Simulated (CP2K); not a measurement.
# Si2H4O2F (SMILES O[Si](O)(F)[SiH2]): MNDOD

Aim: the vertical doublet–quartet gap of Si2H4O2F at MNDOD, from 2 runs. The job is set up through an ASE script.

The results are computed with CP2K 2026.2.

2 further runs of the same task are left out: 2 set aside as unsound or not needed.

### Step 1. The structure to begin with

Si2H4O2F has 9 atoms, charge 0, and is taken as a doublet. SMILES: `O[Si](O)(F)[SiH2]`. Geometry: relaxed at GFN2-xTB. This is one conformer, not always the lowest.

Bond lengths: O1–Si2 1.627 Å, Si2–O3 1.615 Å, Si2–F4 1.627 Å, Si2–Si5 2.257 Å, O1–H6 0.951 Å, O3–H7 0.956 Å, Si5–H8 1.462 Å, Si5–H9 1.464 Å. Some angles: O1–Si2–O3 108.0°, O1–Si2–F4 103.7°, O1–Si2–Si5 116.0°, O3–Si2–F4 107.2°, O3–Si2–Si5 111.5°, F4–Si2–Si5 109.8°, Si2–O1–H6 120.8°, Si2–O3–H7 121.6°, Si2–Si5–H8 119.1°, Si2–Si5–H9 117.9°.

### Step 2. Energy and forces at MNDOD

The input, run.py:

```python
import numpy as np
from ase import Atoms
from ase.calculators.cp2k import CP2K

atoms = Atoms(['O', 'Si', 'O', 'F', 'Si', 'H', 'H', 'H', 'H'],
              positions=[(-0.168430, 1.755270, -0.394390),
                         (-0.012350, 0.137310, -0.464510),
                         (1.503310, -0.200130, -0.907230),
                         (-0.980920, -0.290400, -1.699340),
                         (-0.600580, -0.996200, 1.397030),
                         (-1.025330, 2.164600, -0.451460),
                         (1.916770, 0.236940, -1.650650),
                         (-0.315250, -2.428060, 1.476480),
                         (-0.317210, -0.379330, 2.694080)])
atoms.set_cell([10.9, 12.6, 12.4])
atoms.center()
inp = """
&FORCE_EVAL
    METHOD QUICKSTEP
    &DFT
        MULTIPLICITY 2
        UNRESTRICTED_KOHN_SHAM T
        &QS
            METHOD MNDOD
            EPS_DEFAULT 1.0E-10
            &SE
                &COULOMB
                    CUTOFF [angstrom] 50
                    RC_RANGE [angstrom] 0
                &END COULOMB
                &EXCHANGE
                    CUTOFF [angstrom] 50
                    RC_RANGE [angstrom] 0
                &END EXCHANGE
            &END SE
        &END QS
        &POISSON
            PERIODIC NONE
            POISSON_SOLVER ANALYTIC
        &END POISSON
        &SCF
            SCF_GUESS ATOMIC
            EPS_SCF 1.0E-07
            MAX_SCF 30
            &OT
                MINIMIZER DIIS
                PRECONDITIONER FULL_SINGLE_INVERSE
            &END OT
            &OUTER_SCF
                EPS_SCF 1.0E-07
                MAX_SCF 8
            &END OUTER_SCF
        &END SCF
        &PRINT
            &MOMENTS
                PERIODIC F
                REFERENCE COM
                MAX_MOMENT 1
            &END MOMENTS
            &MO_CUBES
                NLUMO 1
                NHOMO -1
                WRITE_CUBE F
            &END MO_CUBES
            &HIRSHFELD OFF
            &END HIRSHFELD
        &END PRINT
    &END DFT
    &SUBSYS
    &END SUBSYS
&END FORCE_EVAL
"""
calculator = CP2K(command="cp2k.psmp -s", label="molecule", inp=inp, basis_set=None, basis_set_file=None, potential_file=None, pseudo_potential=None, xc=None, cutoff=None, max_scf=None, charge=None, uks=False,
            force_eval_method=None, print_level="LOW", poisson_solver=None, stress_tensor=False)
atoms.calc = calculator
e = atoms.get_potential_energy()
f = atoms.get_forces()
print(f"energy = {e:.6f} eV")
print("forces (eV/angstrom):")
for s, v in zip(atoms.get_chemical_symbols(), f):
    print(f"{s:2s} {v[0]:10.5f} {v[1]:10.5f} {v[2]:10.5f}")
```

Command:

```
$ OMP_NUM_THREADS=1 python run.py
```

What it wrote:

```text
energy = -1355.790404 eV
forces (eV/angstrom):
O    -1.04461    3.90878    0.48879
Si   -0.76239   -2.08379    3.18227
O     3.95130   -0.62907   -1.27464
F    -2.60968   -1.45795   -2.71327
Si   -0.12869   -0.72218    1.16631
H     0.19745    0.63546    0.13727
H     0.46686   -0.32037    0.15418
H    -0.04284    0.91672   -0.22042
H    -0.02740   -0.24761   -0.92050
```

molecule.out, cut to the lines that bear on the results:

```text
CP2K| version string:                                       CP2K version 2026.2
[...]
 GLOBAL| Method name                                                        CP2K
[...]
 GLOBAL| Run type                                                   ENERGY_FORCE
[...]
 *** WARNING in qs_kind_types.F:2264 :: Information provided in the input ***
 *** file regarding BASIS for KIND <O> will be ignored!                   ***
 *** WARNING in qs_kind_types.F:2264 :: Information provided in the input ***
 *** file regarding BASIS for KIND <Si> will be ignored!                  ***
 *** WARNING in qs_kind_types.F:2264 :: Information provided in the input ***
 *** file regarding BASIS for KIND <F> will be ignored!                   ***
 *** WARNING in qs_kind_types.F:2264 :: Information provided in the input ***
 *** file regarding BASIS for KIND <H> will be ignored!                   ***
[...]
                             - Atoms:                                          9
[...]
                             - Spherical basis functions:                     34
[...]
 Number of electrons:                                                         16
[...]
     1 OT DIIS     0.80E-01    0.0     0.13169738       -43.0749123221 -4.31E+01
[...]
     5 OT DIIS     0.80E-01    0.0     0.00000008       -49.8243827364 -1.16E-11
  *** SCF run converged in     5 steps ***
  Core-core repulsion energy [eV]:                           2222.24465318193461
  Core Hamiltonian energy [eV]:                             -2274.52271402026145
  Two-electron integral energy [eV]:                        -2607.02468643479824
  Electronic energy [eV]:                                   -3578.03505723766057
  Total energy [eV]:                                        -1355.79040405572619
  Atomic reference energy [eV]:                              1348.09204151622043
  Heat of formation [kcal/mol]:                              -177.52847163511882
[...]
 SE_DIPOLE| Moment [Debye]          0.36678156      -1.55402683       0.62383125
 SE_DIPOLE| Derivative [a.u.]       0.00000000       0.00000000       0.00000000
 *** WARNING in qs_scf_post_se.F:140 :: Printing of MO cube files not ***
 *** implemented for Semi-Empirical method.                           ***
 ENERGY| Total FORCE_EVAL ( QS ) energy [hartree]            -49.824382736388415
[...]
```

Wall time 2.9 s (1 thread of Arm Neoverse N1, shared host); peak memory 0.14 GiB.

### Step 3. The quartet at the same level

The input, job.py:

```python
import numpy as np
from ase import Atoms
from ase.calculators.cp2k import CP2K

atoms = Atoms(['O', 'Si', 'O', 'F', 'Si', 'H', 'H', 'H', 'H'],
              positions=[(-0.168430, 1.755270, -0.394390),
                         (-0.012350, 0.137310, -0.464510),
                         (1.503310, -0.200130, -0.907230),
                         (-0.980920, -0.290400, -1.699340),
                         (-0.600580, -0.996200, 1.397030),
                         (-1.025330, 2.164600, -0.451460),
                         (1.916770, 0.236940, -1.650650),
                         (-0.315250, -2.428060, 1.476480),
                         (-0.317210, -0.379330, 2.694080)])
atoms.set_cell([10.9, 12.6, 12.4])
atoms.center()
inp = """
&FORCE_EVAL
 METHOD Quickstep
 &DFT
  CHARGE 0
  MULTIPLICITY 4
  LSD T
  &QS
   METHOD MNDOD
   EPS_DEFAULT 1.0E-10
   &SE
    &COULOMB
     CUTOFF [angstrom] 50
     RC_RANGE [angstrom] 0
    &END COULOMB
    &EXCHANGE
     CUTOFF [angstrom] 50
     RC_RANGE [angstrom] 0
    &END EXCHANGE
   &END SE
  &END QS
  &POISSON
   PERIODIC NONE
   POISSON_SOLVER ANALYTIC
  &END POISSON
  &SCF
   SCF_GUESS ATOMIC
   EPS_SCF 1.0E-07
   MAX_SCF 30
   &OT ON
    MINIMIZER CG
    PRECONDITIONER FULL_ALL
   &END OT
   &OUTER_SCF
    EPS_SCF 1.0E-07
    MAX_SCF 8
   &END OUTER_SCF
  &END SCF
  &PRINT
   &MOMENTS
    PERIODIC F
    REFERENCE COM
    MAX_MOMENT 1
   &END MOMENTS
   &MO_CUBES
    NLUMO 3
    NHOMO -1
    WRITE_CUBE F
   &END MO_CUBES
   &HIRSHFELD OFF
   &END HIRSHFELD
  &END PRINT
 &END DFT
 &SUBSYS
 &END SUBSYS
&END FORCE_EVAL
"""
calc = CP2K(command="cp2k.psmp -s", label="calc", inp=inp, basis_set=None, basis_set_file=None, potential_file=None, pseudo_potential=None, xc=None, cutoff=None, max_scf=None, charge=None, uks=False,
            force_eval_method=None, print_level="LOW", poisson_solver=None, stress_tensor=False)
atoms.calc = calc
e = atoms.get_potential_energy()
f = atoms.get_forces()
print(f"energy = {e:.6f} eV")
print("forces (eV/angstrom):")
for s, v in zip(atoms.get_chemical_symbols(), f):
    print(f"{s:2s} {v[0]:10.5f} {v[1]:10.5f} {v[2]:10.5f}")
```

Command:

```
$ OMP_NUM_THREADS=1 python job.py
```

What it wrote:

```text
energy = -1350.714645 eV
forces (eV/angstrom):
O    -1.04606    3.90838    0.76197
Si    0.69621    0.87500   -1.82171
O     3.80993   -0.86197   -0.98622
F    -2.71218   -1.66766   -2.57846
Si   -0.67778   -3.44795    5.75175
H     0.15086    0.62574    0.16110
H     0.45898   -0.24962    0.14793
H    -0.34676    0.67314   -0.55296
H    -0.33320    0.14494   -0.88340
```

calc.out, cut to the lines that bear on the results:

```text
CP2K| version string:                                       CP2K version 2026.2
[...]
 GLOBAL| Method name                                                        CP2K
[...]
 GLOBAL| Run type                                                   ENERGY_FORCE
[...]
 *** WARNING in qs_kind_types.F:2264 :: Information provided in the input ***
 *** file regarding BASIS for KIND <O> will be ignored!                   ***
 *** WARNING in qs_kind_types.F:2264 :: Information provided in the input ***
 *** file regarding BASIS for KIND <Si> will be ignored!                  ***
 *** WARNING in qs_kind_types.F:2264 :: Information provided in the input ***
 *** file regarding BASIS for KIND <F> will be ignored!                   ***
 *** WARNING in qs_kind_types.F:2264 :: Information provided in the input ***
 *** file regarding BASIS for KIND <H> will be ignored!                   ***
[...]
                             - Atoms:                                          9
[...]
                             - Spherical basis functions:                     34
[...]
 Number of electrons:                                                         17
[...]
     1 OT CG       0.15E+00    0.0     0.15100501       -43.2325862281 -4.32E+01
[...]
    23 OT CG       0.59E+00    0.0     0.00000009       -49.6378520178 -9.04E-12
  *** SCF run converged in    23 steps ***
  Core-core repulsion energy [eV]:                           2222.24465318193461
  Core Hamiltonian energy [eV]:                             -2268.41051481950399
  Two-electron integral energy [eV]:                        -2609.09756686982291
  Electronic energy [eV]:                                   -3572.95929825441590
  Total energy [eV]:                                        -1350.71464507248106
  Atomic reference energy [eV]:                              1348.09204151622043
  Heat of formation [kcal/mol]:                               -60.47867954497136
[...]
 SE_DIPOLE| Moment [Debye]          0.80707182      -1.54811769       0.48781884
 SE_DIPOLE| Derivative [a.u.]       0.00000000       0.00000000       0.00000000
 *** WARNING in qs_scf_post_se.F:140 :: Printing of MO cube files not ***
 *** implemented for Semi-Empirical method.                           ***
 ENERGY| Total FORCE_EVAL ( QS ) energy [hartree]            -49.637852017845972
[...]
```

Wall time 3.3 s (1 thread of Arm Neoverse N1, shared host); peak memory 0.14 GiB.

### Step 4. What came out

Level: MNDOD.

| quantity | value |
| --- | --- |
| doublet: total energy | -49.82438 Eh |
| doublet: dipole moment | 1.71 D |
| doublet: heat of formation | -177.5 kcal/mol |
| quartet: total energy | -49.63785 Eh |
| quartet: dipole moment | 1.81 D |
| quartet: heat of formation | -60.5 kcal/mol |
| vertical energy of the quartet above the doublet | 5.076 eV |

What this shows: At this shape the quartet lies 5.08 eV (490 kJ/mol) above the doublet.
